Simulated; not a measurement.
This script makes vertical energies of changing the electron count of CH₇NSeSi, SMILES C[SiH](N)[SeH] with the program through its Python package.

The script, `ch7nsesi_ip.py`:
```python
import dft as az

BASIS_SET = "def2-SVPD"
FUNCTIONAL = "b3lyp"


def energy(molecule, charge=0, unpaired=0):
    calc = (
        molecule.calculation()
        .basis(gaussian=BASIS_SET)
        .functional(FUNCTIONAL)
    )
    if charge:
        calc = calc.charge(charge)
    if unpaired:
        calc = calc.spin("collinear", total=unpaired)
    report = calc.run(threads=1).report
    if report["published_state_doubts"]:
        print("  doubts:", report["published_state_doubts"])
    return report["free_energy_ev"]

GEOMETRY = """
C    -0.97780    0.93950   -0.22320
Si    0.15120   -0.40250    0.17990
N     1.74190    0.28050    0.50700
Se    0.36190   -1.82580   -1.58820
H    -0.65570    1.52160   -1.14620
H    -1.09290    1.69960    0.62220
H    -2.00310    0.56410   -0.44290
H    -0.29620   -1.10440    1.35790
H     1.68020    0.90020    1.40910
H     2.38750   -0.52200    0.81700
H    -1.23160   -2.10790   -1.47210
"""


def main() -> None:
    geometry = az.Crystal.molecule()
    for line in GEOMETRY.strip().splitlines():
        symbol, *xyz = line.split()
        geometry = geometry.atom(symbol, [float(v) for v in xyz])

    parent = energy(geometry, 0, 0)
    cation = energy(geometry, 1, 1)
    print(f"E(N)   = {parent:.5f} eV")
    print(f"E(N-1) = {cation:.5f} eV  (1 unpaired)")
    print(f"vertical ionisation energy {cation - parent:.3f} eV")
    anion = energy(geometry, -1, 1)
    print(f"E(N+1) = {anion:.5f} eV  (1 unpaired)")
    print(f"vertical electron affinity {parent - anion:.3f} eV" + ("" if anion < parent else " (unbound in this basis)"))
    print(f"fundamental gap IP - EA = {cation + anion - 2 * parent:.3f} eV")


if __name__ == "__main__":
    main()
```

What does it cost to change the electron count at this fixed geometry?

At this unrelaxed geometry removing an electron costs 8.97 eV and an added one is unbound in this basis (by 0.63 eV).

The output:

`python ch7nsesi_ip.py` gives:
```text
E(N)   = -75859.18869 eV
E(N-1) = -75850.21532 eV  (1 unpaired)
vertical ionisation energy 8.973 eV
E(N+1) = -75858.56249 eV  (1 unpaired)
vertical electron affinity -0.626 eV (unbound in this basis)
fundamental gap IP - EA = 9.600 eV
```

Caveats:
- Total energies depend on the basis set; only differences at equal settings carry meaning.
- The geometry is a force-field or estimated start, not a minimum of this method, and the basis set is short of its limit. All parts are taken at fixed geometry, without zero-point energy. At an unrelaxed start these energies can be a whole eV from those at the minimum, and a small affinity can change sign.
- b3lyp holds the VWN-RPA fit, as in Gaussian; the form of ORCA and Turbomole is b3lyp5.
- A negative electron affinity means that the anion is unbound here; its size hangs on the basis and tends to about zero as the basis grows, and so does its part in any gap built on it.
- It ran for 82 s on 1 thread of Arm Neoverse V1, on a shared host, peak memory 0.7 GiB.
